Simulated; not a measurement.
I need energies of removing a hydrogen of C₂H₂O₂S, SMILES O=COC=S. Use the program, Python API. Settings (for the species named): CAM-B3LYP, def2-SVPD basis, multiplicity 1.

```yaml
atoms:
  - { symbol: O, position_ang: [-0.4708, -1.5439, 0.8342] }
  - { symbol: C, position_ang: [0.4600, -0.7802, 0.7742] }
  - { symbol: O, position_ang: [0.5900, 0.3517, 0.0287] }
  - { symbol: C, position_ang: [-0.3554, 0.7151, -0.7184] }
  - { symbol: S, position_ang: [-0.2636, 2.0774, -1.6440] }
  - { symbol: H, position_ang: [1.3871, -0.9433, 1.3459] }
  - { symbol: H, position_ang: [-1.2860, 0.0553, -0.6663] }
```

`bde.py`:
```python
'''Cost of removing each kind of hydrogen from C2H2O2S, fragments frozen.'''

import dft as az


def energy_of(molecule, charge=0, unpaired=0):
    calc = (
        molecule.calculation()
        .basis(gaussian='def2-SVPD')
        .functional('CAM-B3LYP')
        .accuracy('high')
        .scf(lower_state_search='off')
    )
    if charge:
        calc = calc.charge(charge)
    if unpaired:
        calc = calc.spin('collinear', total=unpaired)
    report = calc.run(threads=1).report
    if report['published_state_doubts']:
        print('  doubts:', report['published_state_doubts'])
    return report['free_energy_ev']

def without(molecule, index):
    rest = az.Crystal.molecule()
    for i, site in enumerate(molecule.cartesian_sites):
        if i != index:
            rest = rest.atom(site.symbol, site.position_ang)
    return rest

geometry_ang = [
    ('O', [-0.4708, -1.5439, 0.8342]),
    ('C', [0.46, -0.7802, 0.7742]),
    ('O', [0.59, 0.3517, 0.0287]),
    ('C', [-0.3554, 0.7151, -0.7184]),
    ('S', [-0.2636, 2.0774, -1.644]),
    ('H', [1.3871, -0.9433, 1.3459]),
    ('H', [-1.286, 0.0553, -0.6663]),
]
geometry = az.Crystal.molecule()
for symbol, xyz in geometry_ang:
    geometry = geometry.atom(symbol, xyz)

whole = energy_of(geometry, 0)
hydrogen = energy_of(az.Crystal.molecule().atom('H', (0, 0, 0)), 0, 1)
print(f'E(molecule) = {whole:.5f} eV, E(H) = {hydrogen:.5f} eV')
for index in [5, 6]:
    radical = energy_of(without(geometry, index), 0, 1)
    print(f'H{index}: homolysis {(radical + hydrogen - whole):.3f} eV')
    anion = energy_of(without(geometry, index), -1)
    print(f'H{index}: loss of a proton {(anion - whole):.3f} eV')
```

Running `python bde.py` prints:
```text
E(molecule) = -17025.13294 eV, E(H) = -13.54842 eV
H5: homolysis 4.675 eV
H5: loss of a proton 16.371 eV
H6: homolysis 4.470 eV
H6: loss of a proton 16.472 eV
```

The settings weren't tested for convergence. The geometry is a force-field or estimated start, not a minimum of this method, and the basis set is short of its limit. All parts are taken at fixed geometry, without zero-point energy. Run time: 39 s on 1 thread of Intel(R) Xeon(R) 6975P-C (Granite Rapids), with other jobs on the host, peak memory 0.58 GiB.

(Lines on the test bed's own set-up are left out of the output.)
